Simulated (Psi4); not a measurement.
# AlGeH4Cl (SMILES [Cl][AlH][GeH3]): PBE0/def2-SVP

Aim: the energy change on altering one bond length of AlGeH4Cl at PBE0/def2-SVP, from 2 runs. 

The results are computed with Psi4 1.11.

## 1. The molecule

AlGeH4Cl: 7 atoms, total charge 0, spin state singlet. As SMILES, `[Cl][AlH][GeH3]`. The shape is that of a PBE0-D4/def2-TZVP optimisation.

Bond lengths: Cl1–Al2 2.102 Å, Al2–Ge3 2.467 Å, Al2–H4 1.580 Å, Ge3–H5 1.540 Å, Ge3–H6 1.540 Å, Ge3–H7 1.540 Å. Angles: Cl1–Al2–Ge3 116.8°, Cl1–Al2–H4 116.5°, Ge3–Al2–H4 126.7°, Al2–Ge3–H5 111.0°, Al2–Ge3–H6 111.0°, Al2–Ge3–H7 112.3°, H5–Ge3–H6 107.2°, H5–Ge3–H7 107.6°, H6–Ge3–H7 107.6°.

## 2. Energy and forces at PBE0/def2-SVP

File job.py:

```python
import psi4

psi4.set_memory('1600 MB')
psi4.set_num_threads(1)
psi4.core.set_output_file('psi4.out', False)

m = psi4.geometry("""
Cl    -2.499300    -1.527200    -0.126900
Al    -0.425400    -1.314700     0.144500
Ge     0.501100     0.959800    -0.093300
H      0.379500    -2.632000     0.480000
H      0.225700     1.522500    -1.499900
H     -0.144000     1.926400     0.916800
H      2.023700     0.997300     0.133100
symmetry c1
""")

psi4.set_options({
    'basis': 'def2-SVP',
    'reference': 'rks',
    'puream': True,
    'e_convergence': 1e-09,
    'd_convergence': 1e-08,
    'scf_type': 'pk',
    'dft_radial_points': 99,
    'dft_spherical_points': 590,
})

e_tot, wfn = psi4.gradient('pbe0', return_wfn=True)
psi4.oeprop(wfn, 'MAYER_INDICES', 'LOWDIN_CHARGES', 'MULLIKEN_CHARGES', title='PBE0')
print('gradient / Eh bohr^-1')
print(e_tot.np.round(6))
print(f'energy = {wfn.energy():.10f} Eh')
```

The run is started by

```bash
$ python job.py
```

psi4.out:

```text
[...]
  Running in c1 symmetry.
[...]
  Nuclear repulsion =  276.638620203239952
[...]
  Multiplicity = 1
[...]
  Nalpha       = 33
  Nbeta        = 33
[...]
    Number of basis functions: 88
[...]
   @RKS iter   1: -2779.53457626631325   -1.96071e+00   2.76057e-02 DIIS/ADIIS
[...]
   @RKS iter  11: -2781.08099728955222   -2.72848e-11   7.36557e-09 DIIS
[...]
    Orbital Energies [Eh]
    ---------------------
    Doubly Occupied:
       1A   -399.052715     2A   -101.668456     3A    -56.186044
       4A    -49.896445     5A    -44.390339     6A    -44.390262
       7A    -44.390223     8A     -9.520808     9A     -7.258082
      10A     -7.254794    11A     -7.253736    12A     -6.278305
      13A     -4.434905    14A     -4.434797    15A     -4.434682
      16A     -4.219684    17A     -2.756165    18A     -2.750873
      19A     -2.747701    20A     -1.231411    21A     -1.231336
      22A     -1.229623    23A     -1.228649    24A     -1.228619
      25A     -0.829946    26A     -0.571223    27A     -0.441352
      28A     -0.368494    29A     -0.357750    30A     -0.350507
      31A     -0.345127    32A     -0.344976    33A     -0.284982
[...]
  @RKS Final Energy: -2781.08099728955222
   => Energetics <=
    Nuclear Repulsion Energy =            276.6386202032399524
    One-Electron Energy =               -4421.4313401103172509
    Two-Electron Energy =                1459.5130904667205414
    DFT Exchange-Correlation Energy =     -95.8013678491957990
    Empirical Dispersion Energy =           0.0000000000000000
    VV10 Nonlocal Energy =                  0.0000000000000000
    Total Energy =                      -2781.0809972895526698
[...]
 Multipole Moments:
 ------------------------------------------------------------------------------------
     Multipole            Electronic (a.u.)      Nuclear  (a.u.)        Total (a.u.)
 ------------------------------------------------------------------------------------
 L = 1.  Multiply by 2.5417464519 to convert [e a0] to [Debye]
 Dipole X            :          3.2769970           -2.8520298            0.4249672
 Dipole Y            :          5.5606538           -5.5384974            0.0221565
 Dipole Z            :         -0.4302586            0.4896396            0.0593810
 Magnitude           :                                                    0.4296675
[...]
  -Total Gradient:
     Atom            X                  Y                   Z
    ------   -----------------  -----------------  -----------------
       1        0.003587315716     0.000791694273     0.000399824773
       2       -0.002796789858    -0.001728639857    -0.000128345723
       3       -0.000150538858     0.000966956192    -0.000174537620
       4       -0.000439165766     0.000989548014    -0.000228281921
       5        0.000196181996    -0.000367303353     0.000842345177
       6        0.000417444687    -0.000610977158    -0.000592804086
       7       -0.000810991333    -0.000054967576    -0.000115291324
[...]
  Mulliken Charges: (a.u.)
   Center  Symbol    Alpha    Beta     Spin     Total
       1    CL     8.64005  8.64005  0.00000 -0.28011
       2    AL     6.19314  6.19314  0.00000  0.61372
       3    GE    16.03519 16.03519  0.00000 -0.07038
       4     H     0.57299  0.57299  0.00000 -0.14598
       5     H     0.51831  0.51831  0.00000 -0.03663
       6     H     0.51829  0.51829  0.00000 -0.03658
       7     H     0.52203  0.52203  0.00000 -0.04405
   Total alpha = 33.00000, Total beta = 33.00000, Total charge = -0.00000
  Lowdin Charges: (a.u.)
[...]
```

Standard output:

```text
gradient / Eh bohr^-1
[[ 3.587e-03  7.920e-04  4.000e-04]
 [-2.797e-03 -1.729e-03 -1.280e-04]
 [-1.510e-04  9.670e-04 -1.750e-04]
 [-4.390e-04  9.900e-04 -2.280e-04]
 [ 1.960e-04 -3.670e-04  8.420e-04]
 [ 4.170e-04 -6.110e-04 -5.930e-04]
 [-8.110e-04 -5.500e-05 -1.150e-04]]
energy = -2781.0809972896 Eh
```

Run time: 22 s. Hardware: 1 thread of Intel Xeon Platinum 8259CL at 2.50GHz (Skylake/Cascade Lake), shared host; peak memory 1 GiB.

## 3. The distorted shape, same level

File job.py:

```python
import psi4

psi4.set_memory(1600000000)
psi4.set_num_threads(1)
psi4.core.set_output_file('run.log', False)

geom = psi4.geometry("""
Cl
Al 1 2.10235
Ge 2 2.8376 1 116.81684
H 2 1.57978 1 116.47063 3 -179.98334
H 3 1.539805 2 110.96144 4 120.14958
H 3 1.539731 5 107.15321 2 -121.3066
H 3 1.539797 6 107.61051 5 115.45923
symmetry c1
no_reorient
no_com
""")

psi4.set_options({
    'puream': True,
    'e_convergence': 1e-09,
    'd_convergence': 1e-08,
    'scf_type': 'pk',
    'dft_radial_points': 99,
    'dft_spherical_points': 590,
})

e, wfn = psi4.gradient('pbe0/def2-SVP', molecule=geom, return_wfn=True)
print('gradient / Eh bohr^-1')
print(e.np.round(6))
print(f'energy = {wfn.energy():.10f} Eh')
for k, v in sorted(psi4.core.scalar_variables().items()):
    print(f'{k:45s} {v:18.10f}')
```

The run is started by

```bash
$ python job.py
```

run.log (excerpt; [...] marks lines left out):

```text
[...]
  Running in c1 symmetry.
[...]
  Nuclear repulsion =  257.866600236631541
[...]
  Multiplicity = 1
[...]
  Nalpha       = 33
  Nbeta        = 33
[...]
    Number of basis functions: 88
[...]
   @RKS iter   1: -2779.47146333014462   -2.05161e+00   2.76312e-02 ADIIS/DIIS
[...]
   @RKS iter  12: -2781.06653547304995   -1.36424e-12   4.06316e-09 DIIS
[...]
  @RKS Final Energy: -2781.06653547304995
   => Energetics <=
    Nuclear Repulsion Energy =            257.8666002366315411
    One-Electron Energy =               -4383.7680875268042655
    Two-Electron Energy =                1440.5969908759718692
    DFT Exchange-Correlation Energy =     -95.7620390588489556
    Empirical Dispersion Energy =           0.0000000000000000
    VV10 Nonlocal Energy =                  0.0000000000000000
    Total Energy =                      -2781.0665354730499530
[...]
 Multipole Moments:
 ------------------------------------------------------------------------------------
     Multipole            Electronic (a.u.)      Nuclear  (a.u.)        Total (a.u.)
 ------------------------------------------------------------------------------------
 L = 1.  Multiply by 2.5417464519 to convert [e a0] to [Debye]
 Dipole X            :          0.0016002           -0.0013304            0.0002698
 Dipole Y            :         -5.9610670            6.1111944            0.1501274
 Dipole Z            :          4.0904676           -3.7199907            0.3704769
 Magnitude           :                                                    0.3997392
[...]
  -Total Gradient:
     Atom            X                  Y                   Z
    ------   -----------------  -----------------  -----------------
       1       -0.000001014666     0.000059265820     0.002262855546
       2       -0.000000060076     0.030828242081    -0.016228688664
       3        0.000022619760    -0.027322867275     0.013653506648
       4       -0.000001593741    -0.000358594661    -0.001083301203
       5        0.001318426964    -0.000749257261     0.001078665562
       6       -0.001326032896    -0.000740399121     0.001093901300
       7       -0.000012279590    -0.001719530129    -0.000780819966
[...]
```

The script printed:

```text
gradient / Eh bohr^-1
[[-1.0000e-06  5.9000e-05  2.2630e-03]
 [-0.0000e+00  3.0828e-02 -1.6229e-02]
 [ 2.3000e-05 -2.7323e-02  1.3654e-02]
 [-2.0000e-06 -3.5900e-04 -1.0830e-03]
 [ 1.3180e-03 -7.4900e-04  1.0790e-03]
 [-1.3260e-03 -7.4000e-04  1.0940e-03]
 [-1.2000e-05 -1.7200e-03 -7.8100e-04]]
energy = -2781.0665354730 Eh
CURRENT ENERGY                                  -2781.0665354730
CURRENT REFERENCE ENERGY                        -2781.0665354730
DD SOLVATION ENERGY                                 0.0000000000
DFT FUNCTIONAL TOTAL ENERGY                     -2781.0665354730
DFT TOTAL ENERGY                                -2781.0665354730
DFT VV10 ENERGY                                     0.0000000000
DFT XC ENERGY                                     -95.7620390588
GRID ELECTRONS ALPHA                               33.0000003318
GRID ELECTRONS BETA                                33.0000003318
GRID ELECTRONS TOTAL                               66.0000006635
NUCLEAR REPULSION ENERGY                          257.8666002366
ONE-ELECTRON ENERGY                             -4383.7680875268
PCM POLARIZATION ENERGY                             0.0000000000
PE ENERGY                                           0.0000000000
SCF ITERATION ENERGY                            -2781.0665354730
SCF ITERATIONS                                     12.0000000000
SCF TOTAL ENERGY                                -2781.0665354730
TWO-ELECTRON ENERGY                              1440.5969908760
XC GRID RADIAL POINTS                              99.0000000000
XC GRID SPHERICAL POINTS                          590.0000000000
XC GRID TOTAL POINTS                           388267.0000000000
```

It took 22 s on 1 thread of Intel Xeon Platinum 8259CL at 2.50GHz (Skylake/Cascade Lake), shared host; peak memory 1 GiB.

## 4. What came out

At PBE0/def2-SVP:

| quantity | value |
| --- | --- |
| first shape: total energy | -2781.08100 Eh |
| first shape: dipole moment | 1.09 D |
| first shape: HOMO energy | -7.75 eV |
| first shape: LUMO energy | -1.92 eV |
| first shape: HOMO–LUMO gap | 5.84 eV |
| first shape: largest force on an atom | 0.190 eV/Å |
| distorted shape: total energy | -2781.06654 Eh |
| distorted shape: dipole moment | 1.02 D |
| distorted shape: HOMO energy | -7.33 eV |
| distorted shape: LUMO energy | -1.88 eV |
| distorted shape: HOMO–LUMO gap | 5.45 eV |
| distorted shape: largest force on an atom | 1.791 eV/Å |
| energy change with the Al2–Ge3 bond stretched from 2.467 to 2.838 Å | 0.394 eV |

In words: With the Al2–Ge3 bond stretched from 2.467 to 2.838 Å the energy rises by 0.39 eV (9.1 kcal/mol). The first shape isn't relaxed at this level, so the change isn't measured from a minimum.
